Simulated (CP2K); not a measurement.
# PBE/DZVP-MOLOPT-SR-GTH (core potential) run of C2H7Ga (SMILES [CH3][GaH][CH3]), part 2 of 2

CP2K 2026.2. Earlier steps stand in the parts before.

## Step 3: The distorted shape

molecule.inp reads:

```
&GLOBAL
  PROJECT molecule
  RUN_TYPE ENERGY
  PRINT_LEVEL MEDIUM
&END GLOBAL

&FORCE_EVAL
  METHOD QS
  &DFT
    BASIS_SET_FILE_NAME BASIS_MOLOPT
    POTENTIAL_FILE_NAME GTH_POTENTIALS
    &QS
      METHOD GPW
      EPS_DEFAULT 1.0E-10
    &END QS
    &MGRID
      CUTOFF 400
      REL_CUTOFF 50
      NGRIDS 4
    &END MGRID
    &POISSON
      PERIODIC NONE
      POISSON_SOLVER MULTIPOLE
    &END POISSON
    &SCF
      SCF_GUESS ATOMIC
      EPS_SCF 1.0E-06
      MAX_SCF 50
      &OT
        MINIMIZER DIIS
        PRECONDITIONER FULL_SINGLE_INVERSE
      &END OT
      &OUTER_SCF
        EPS_SCF 1.0E-06
        MAX_SCF 10
      &END OUTER_SCF
    &END SCF
    &XC
      &XC_FUNCTIONAL PBE
      &END XC_FUNCTIONAL
    &END XC
    &PRINT
      &MOMENTS
        PERIODIC F
        REFERENCE COM
        MAX_MOMENT 1
      &END MOMENTS
      &MO_CUBES
        NLUMO 3
        NHOMO -1
        WRITE_CUBE F
      &END MO_CUBES
      &HIRSHFELD OFF
      &END HIRSHFELD
    &END PRINT
  &END DFT
  &SUBSYS
    &CELL
      ABC 10.8 11.1 10.9
      PERIODIC NONE
    &END CELL
    &COORD
      C     -0.828242     1.407109    -0.293585
      Ga     0.884158     0.530409     0.136915
      C      0.916658    -1.057191     1.305115
      H     -1.533700     0.614200    -1.548200
      H     -0.700242     2.448109    -0.593285
      H     -1.524542     1.359509     0.546815
      H      2.232458     1.100809    -0.454385
      H      0.922858    -0.729691     2.350515
      H      1.804458    -1.671591     1.148715
      H      0.025558    -1.673991     1.168315
    &END COORD
    &TOPOLOGY
      &CENTER_COORDINATES
      &END CENTER_COORDINATES
    &END TOPOLOGY
    &KIND C
      BASIS_SET DZVP-MOLOPT-SR-GTH-q4
      POTENTIAL GTH-PBE-q4
    &END KIND
    &KIND Ga
      BASIS_SET DZVP-MOLOPT-SR-GTH-q13
      POTENTIAL GTH-PBE-q13
    &END KIND
    &KIND H
      BASIS_SET DZVP-MOLOPT-SR-GTH-q1
      POTENTIAL GTH-PBE-q1
    &END KIND
  &END SUBSYS
&END FORCE_EVAL
```

Run with:

```
$ OMP_NUM_THREADS=1 cp2k.psmp -i molecule.inp -o molecule.out
```

The log of the run:

```text
CP2K| version string:                                       CP2K version 2026.2
 CP2K| Input file name                                              molecule.inp

 GLOBAL| Basis set file name                                        BASIS_MOLOPT
 GLOBAL| Potential file name                                      GTH_POTENTIALS
 GLOBAL| Coordinate file name                                      __STD_INPUT__
 GLOBAL| Method name                                                        CP2K
 GLOBAL| Project name                                                   molecule
 GLOBAL| Run type                                                         ENERGY
 GLOBAL| FFT library                                                       FFTW3
 GLOBAL| Diagonalization library                                       ScaLAPACK
 GLOBAL| Global print level                                               MEDIUM
 GLOBAL| Total number of message passing processes                             1
 GLOBAL| Number of threads for this process                                    1
 GLOBAL| CPU model name                                                  UNKNOWN

 CELL| Volume [angstrom^3]:                                          1306.692000
 CELL| Vector a [angstrom]:      10.800     0.000     0.000   |a| =    10.800000
 CELL| Vector b [angstrom]:       0.000    11.100     0.000   |b| =    11.100000
 CELL| Vector c [angstrom]:       0.000     0.000    10.900   |c| =    10.900000
 CELL| Angle (b,c), alpha [degree]:                                    90.000000
 CELL| Angle (a,c), beta  [degree]:                                    90.000000
 CELL| Angle (a,b), gamma [degree]:                                    90.000000
 CELL| Numerically orthorhombic:                                             YES
 CELL| Periodicity                                                          NONE

 GENERATE|  Preliminary Number of Bonds generated:                             0
 GENERATE|  Achieved consistency in connectivity generation.

 PW_GRID| Information for grid number                                          1
 PW_GRID| Cutoff [a.u.]                                                     25.8
 PW_GRID| spherical cutoff:                                                   NO
 PW_GRID|   Bounds   1              0      49                Points:          50
 PW_GRID|   Bounds   2              0      49                Points:          50
 PW_GRID|   Bounds   3              0      49                Points:          50
 PW_GRID| Volume element (a.u.^3)  0.7054E-01     Volume (a.u.^3)      8817.9948
 PW_GRID| Grid span                                                    HALFSPACE

 DFT| Spin restricted Kohn-Sham (RKS) calculation                            RKS
 DFT| Multiplicity                                                             1
 DFT| Number of spin states                                                    1
 DFT| Charge                                                                   0
 DFT| Self-interaction correction (SIC)                                       NO
 DFT| Cutoffs: density                                              1.000000E-10
 DFT|          gradient                                             1.000000E-10
 DFT|          tau                                                  1.000000E-10
 DFT|          cutoff_smoothing_range                               0.000000E+00
 DFT| XC density smoothing                                                  NONE
 DFT| XC derivatives                                                          PW

 FUNCTIONAL| PBE:

 QS| Method:                                                                 GPW
 QS| Density plane wave grid type                        NON-SPHERICAL FULLSPACE
 QS| Number of grid levels:                                                    4
 QS| Density cutoff [a.u.]:                                                200.0
 QS| Multi grid cutoff [a.u.]: 1) grid level                               200.0
 QS|                           2) grid level                                66.7
 QS|                           3) grid level                                22.2
 QS|                           4) grid level                                 7.4
 QS| Grid level progression factor:                                          3.0
 QS| Relative density cutoff [a.u.]:                                        25.0
 QS| Interaction thresholds: eps_pgf_orb:                                1.0E-05
 QS|                         eps_filter_matrix:                          0.0E+00
 QS|                         eps_core_charge:                            1.0E-12
 QS|                         eps_rho_gspace:                             1.0E-10
 QS|                         eps_rho_rspace:                             1.0E-10
 QS|                         eps_gvg_rspace:                             1.0E-05
 QS|                         eps_ppl:                                    1.0E-02
 QS|                         eps_ppnl:                                   1.0E-07

 ATOMIC KIND INFORMATION

  1. Atomic kind: C                                     Number of atoms:       2

     Orbital Basis Set                                     DZVP-MOLOPT-SR-GTH-q4

       Number of orbital shell sets:                                           1
       Number of orbital shells:                                               5
       Number of primitive Cartesian functions:                                5
[... 144 lines left out ...]
  Decoupling Energy:                                               0.0027940797
[... 3 lines left out ...]
  Decoupling Energy:                                               0.0002494782
[... 3 lines left out ...]
  Decoupling Energy:                                               0.0000349966
[... 3 lines left out ...]
  Decoupling Energy:                                               0.0000053118
[... 3 lines left out ...]
  Decoupling Energy:                                               0.0000002552
[... 3 lines left out ...]
  Decoupling Energy:                                               0.0000000461
[... 3 lines left out ...]
  Decoupling Energy:                                               0.0000053157
[... 3 lines left out ...]
  Decoupling Energy:                                               0.0000251282
[... 3 lines left out ...]
  Decoupling Energy:                                               0.0000682675
[... 3 lines left out ...]
  Decoupling Energy:                                               0.0001320373
[... 3 lines left out ...]
  Decoupling Energy:                                               0.0001923418
[... 3 lines left out ...]
  Decoupling Energy:                                               0.0007474897
[... 3 lines left out ...]
  Decoupling Energy:                                               0.0003321283
[... 3 lines left out ...]
  Decoupling Energy:                                               0.0002164394
[... 3 lines left out ...]
  Decoupling Energy:                                              -0.0000001083
[... 3 lines left out ...]
  Decoupling Energy:                                               0.0000707389
[... 3 lines left out ...]
  Decoupling Energy:                                               0.0001079257
[... 3 lines left out ...]
  Decoupling Energy:                                              -0.0000020115
[... 3 lines left out ...]
  Decoupling Energy:                                              -0.0000018731
[... 3 lines left out ...]
  Decoupling Energy:                                               0.0000020495
[... 3 lines left out ...]
  Decoupling Energy:                                               0.0000038881
[... 3 lines left out ...]
  Decoupling Energy:                                               0.0000036970
[... 3 lines left out ...]
  Decoupling Energy:                                               0.0000038987
[... 3 lines left out ...]
  Decoupling Energy:                                               0.0000040549
[... 3 lines left out ...]
  Decoupling Energy:                                               0.0000040933
[... 13 lines left out ...]
  Core Hamiltonian energy:                                     40.80318687771015
[... 1 line left out ...]
  Exchange-correlation energy:                                -16.05402613093705
[... 1 line left out ...]
  Total energy:                                               -90.00119647746317

  outer SCF iter =    1 RMS gradient =   0.14E-04 energy =        -90.0011964775

  ----------------------------------- OT ---------------------------------------
  Minimizer      : DIIS                : direct inversion
                                         in the iterative subspace
                                         using   7 DIIS vectors
                                         safer DIIS on
  Preconditioner : FULL_SINGLE_INVERSE : inversion of
                                         H + eS - 2*(Sc)(c^T*H*c+const)(Sc)^T
  Precond_solver : DEFAULT
  stepsize       :    0.08000000                  energy_gap     :    0.08000000
  eps_taylor     :   0.10000E-15                  max_taylor     :             4
  ----------------------------------- OT ---------------------------------------

  Step     Update method      Time    Convergence         Total energy    Change
  ------------------------------------------------------------------------------
  Decoupling Energy:                                               0.0000041594
     1 OT DIIS     0.80E-01    3.2     0.00002900       -90.0011965164 -3.89E-08
  Decoupling Energy:                                               0.0000041628
     2 OT DIIS     0.80E-01    1.6     0.00001923       -90.0011965830 -6.66E-08
  Decoupling Energy:                                               0.0000041690
     3 OT DIIS     0.80E-01    1.6     0.00000705       -90.0011966378 -5.47E-08
  Decoupling Energy:                                               0.0000041705
     4 OT DIIS     0.80E-01    1.6     0.00000194       -90.0011966460 -8.29E-09
  Decoupling Energy:                                               0.0000041700
     5 OT DIIS     0.80E-01    1.6     0.00000088       -90.0011966466 -5.20E-10

  *** SCF run converged in     5 steps ***

  Electronic density on regular grids:        -27.9999999994        0.0000000006
  Core density on regular grids:               27.9999999978       -0.0000000022
  Total charge density on r-space grids:       -0.0000000016
  Total charge density g-space grids:          -0.0000000016

  Overlap energy of the core charge distribution:               0.00000155439163
  Self energy of the core charge distribution:               -133.83725154477006
  Core Hamiltonian energy:                                     40.80311812748879
  Hartree energy:                                              19.08694523978005
  Exchange-correlation energy:                                -16.05401002346030

  Total energy:                                               -90.00119664656989

  outer SCF iter =    2 RMS gradient =   0.88E-06 energy =        -90.0011966466
  outer SCF loop converged in   2 iterations or   55 steps

 !-----------------------------------------------------------------------------!
                     Mulliken Population Analysis

 #  Atom  Element  Kind  Atomic population                           Net charge
       1     C        1          4.370417                             -0.370417
       2     Ga       2         12.844854                              0.155146
       3     C        1          4.373204                             -0.373204
[... 6 lines of this table left out ...]
      10     H        3          0.930884                              0.069116
 # Total charge                             28.000000                  0.000000

 !-----------------------------------------------------------------------------!

 ELECTRIC/MAGNETIC MOMENTS
  Reference Point [Bohr]             10.74307966     10.55599095      9.99713713
  Charges
    Electronic=    -28.00000000    Core=    28.00000000    Total=    -0.00000000
  Dipoles are based on the traditional operator.
  Dipole moment [Debye]
    X= -0.5563362E+00 Y= -0.1346862E+00 Z=  0.1880428E+00  Total=      0.6025035

  Eigenvalues of the occupied subspace spin            1
 ---------------------------------------------
      -0.68418721     -0.67961448     -0.67782955     -0.67713184
      -0.67637167     -0.60450639     -0.57956029     -0.37482966
      -0.35165347     -0.34396797     -0.34188659     -0.28662879
      -0.23701027     -0.23132317
 Fermi Energy [eV] :   -6.294624

  Using OT eigensolver for additional unoccupied orbitals spin            1
  Lowest Eigenvalues of the unoccupied subspace spin            1
 -----------------------------------------------------
 OT| Eigensolver reached convergence in 55 iterations
      -0.06303115     -0.00324929      0.04455243

 HOMO - LUMO gap [eV] :    4.579459

 ENERGY| Total FORCE_EVAL ( QS ) energy [hartree]            -90.001196646569895

 MEMORY| Estimated peak process memory [MiB]                                 958

 -------------------------------------------------------------------------------
 ----                             MULTIGRID INFO                            ----
 -------------------------------------------------------------------------------
 count for grid        1:          15767          cutoff [a.u.]          200.00
 count for grid        2:           6475          cutoff [a.u.]           66.67
 count for grid        3:           5084          cutoff [a.u.]           22.22
 count for grid        4:           1055          cutoff [a.u.]            7.41
 total gridlevel count  :          28381

 -------------------------------------------------------------------------------
 -                                                                             -
 -                                T I M I N G                                  -
 -                                                                             -
 -------------------------------------------------------------------------------
 SUBROUTINE                       CALLS  ASD         SELF TIME        TOTAL TIME
                                MAXIMUM       AVERAGE  MAXIMUM  AVERAGE  MAXIMUM
 CP2K                                 1  1.0    0.137    0.137   88.570   88.570
 qs_energies                          1  2.0    0.000    0.000   87.999   87.999
 scf_env_do_scf                       1  3.0    0.000    0.000   87.395   87.395
 scf_env_do_scf_inner_loop           55  4.0    0.004    0.004   84.590   84.590
 qs_ks_update_qs_env                 57  5.0    0.000    0.000   74.911   74.911
 rebuild_ks_matrix                   55  6.0    0.000    0.000   74.908   74.908
 qs_ks_build_kohn_sham_matrix        55  7.0    0.006    0.006   74.908   74.908
 qs_vxc_create                       55  8.0    0.001    0.001   58.888   58.888
 xc_vxc_pw_create                    55  9.0    0.614    0.614   58.887   58.887
 fft_wrap_pw1pw2                    941 10.3    0.015    0.015   50.819   50.819
 fft_wrap_pw1pw2_200                608 11.8    5.985    5.985   49.593   49.593
 xc_rho_set_and_dset_create          55 10.0    0.400    0.400   36.412   36.412
 xc_pw_derive                       330 11.0    0.003    0.003   29.457   29.457
 fft3d_s                            942 12.3   27.053   27.053   27.059   27.059
 xc_functional_eval                  55 11.0    0.000    0.000   23.836   23.836
 -------------------------------------------------------------------------------

 -------------------------------------------------------------------------------
```

It took 89 s on 1 thread of Arm Neoverse V2, shared host; peak memory 0.97 GiB.

## Step 4: Outcome

This closing draws on all 2 parts.

At PBE/DZVP-MOLOPT-SR-GTH (core potential):

| quantity | value |
| --- | --- |
| first shape: total energy | -90.07651 Eh |
| first shape: dipole moment | 0.55 D |
| first shape: HOMO energy | -6.33 eV |
| first shape: LUMO energy | -1.62 eV |
| first shape: HOMO–LUMO gap | 4.72 eV |
| distorted shape: total energy | -90.00120 Eh |
| distorted shape: dipole moment | 0.60 D |
| distorted shape: HOMO energy | -6.29 eV |
| distorted shape: LUMO energy | -1.72 eV |
| distorted shape: HOMO–LUMO gap | 4.58 eV |
| energy change with the C1–H4 bond stretched from 1.096 to 1.643 Å | 2.049 eV |

With the C1–H4 bond stretched from 1.096 to 1.643 Å the energy rises by 2.05 eV (198 kJ/mol). The first shape isn't relaxed at this level, so the change isn't measured from a minimum.
